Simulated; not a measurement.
This script for a single point in a Gaussian basis of CH4BFO2S, SMILES OC(O)(S)BF with the Python package of the program (0.2.0) holds a mistake.

Script `ch4bfo2s_energy.py`:
```python
# -*- coding: utf-8 -*-
"""Single point of CH4BFO2S in a Gaussian basis."""

import sys

import dft as az
import numpy as np
import pandas as pd


def main():
    system = (
        az.Crystal.molecule()
        .atom("O", [1.0108, -0.4883, 0.9413])
        .atom("C", [0.0458, -0.2311, -0.1163])
        .atom("O", [0.2657, -1.1186, -1.1846])
        .atom("S", [-1.5962, -0.4082, 0.4766])
        .atom("B", [0.2432, 1.2489, -0.673])
        .atom("F", [0.087, 2.3969, 0.2374])
        .atom("H", [0.8087, -1.3462, 1.2987])
        .atom("H", [0.1618, -2.0183, -0.8357])
        .atom("H", [-1.4852, 0.4649, 1.6181])
        .atom("H", [0.5414, 1.4489, -1.7595])
    )

    base = (
        system.calculation()
        .basis(gaussian="6-31G*")  # atom-centred Gaussian functions
        .functional("r2scan")
        .forces()
    )
    try:
        summary = base.run().report()
    except az.DftError as error:
        sys.exit(f"{type(error).__name__}: {error}")

    print(f"E = {summary['free_energy_ev']:.6f} eV = {summary['free_energy_ev'] / 27.211386246:.7f} Ha")
    print("converged:", summary["converged"], " doubts:", summary["published_state_doubts"] or "none")

    state = summary["mean_field"]["state"]
    print(f"mean field: {state['energy']['hartree']:.7f} Ha, <S^2> = {abs(state['spin_squared']):.4f}, stability: {state.get('stability', {}).get('kind')}")

    symbols = [site.symbol for site in system.cartesian_sites]
    print("forces (eV/A)")
    for symbol, f in zip(symbols, summary["forces_ev_ang"]):
        print(f"  {symbol:2s} {f[0]:9.4f} {f[1]:9.4f} {f[2]:9.4f}")

    charges = summary["charge_distribution"]
    table = pd.DataFrame({"atom": symbols, "mulliken": charges["mulliken_charges_e"], "lowdin": charges["lowdin_charges_e"]})
    print(table.round(3).to_string())
    print("dipole (e A):", np.round(charges["dipole_moment_e_ang"], 4) + 0.0)


if __name__ == "__main__":
    main()
```

```console
$ python ch4bfo2s_energy.py
Traceback (most recent call last):
  File "ch4bfo2s_energy.py", line 55, in <module>
    main()
    ~~~~^^
  File "ch4bfo2s_energy.py", line 33, in main
    summary = base.run().report()
TypeError: 'dict' object is not callable
```

Find the fault and give the corrected script.

The fault: report is a dict, not a method. Mended:

```diff
--- before
+++ after
@@ -32,3 +32,3 @@
     try:
-        summary = base.run().report()
+        summary = base.run().report
     except az.DftError as error:
```

After the fix:

```console
$ python ch4bfo2s_energy.py
E = -19419.064757 eV = -713.6374671 Ha
converged: True  doubts: none
mean field: -713.6374671 Ha, <S^2> = 0.0000, stability: minimum
forces (eV/A)
  O    -0.2406    1.7229   -1.1608
  C     2.9774   -0.0514    0.5327
  O    -0.3679    0.3316   -0.1238
  S    -2.0144    0.7559    1.8706
  B    -0.3974    2.5862    3.7131
  F     0.3766   -3.4503   -2.5214
  H    -0.3827   -1.0543    0.4923
  H    -0.0813   -0.1926   -0.0057
  H    -0.0237   -1.1081   -1.5411
  H     0.1538    0.4601   -1.2561
  atom  mulliken  lowdin
0    O    -0.620  -0.274
1    C     0.175  -0.262
2    O    -0.600  -0.223
3    S    -0.086   0.114
4    B     0.473  -0.081
5    F    -0.305   0.021
6    H     0.402   0.281
7    H     0.407   0.297
8    H     0.148   0.099
9    H     0.005   0.028
dipole (e A): [-0.0904 -0.4711  0.1733]
```

Caveats:
- Total energies depend on the basis set; only differences at equal settings carry meaning.
- The geometry is a force-field or estimated start, not a minimum of this method, and the basis set is short of its limit.
- The Löwdin charges here are taken after orthogonalising the functions within each atom; they differ from plain Löwdin charges, and their signs can be unphysical.
- Timing: 8.8 s on 1 thread of Arm Neoverse V2, on a shared host, peak memory 0.27 GiB.

(A comment or docstring line of the script was reworded after the run, the code is as it ran; lines on the test bed's own set-up are left out of the output.)
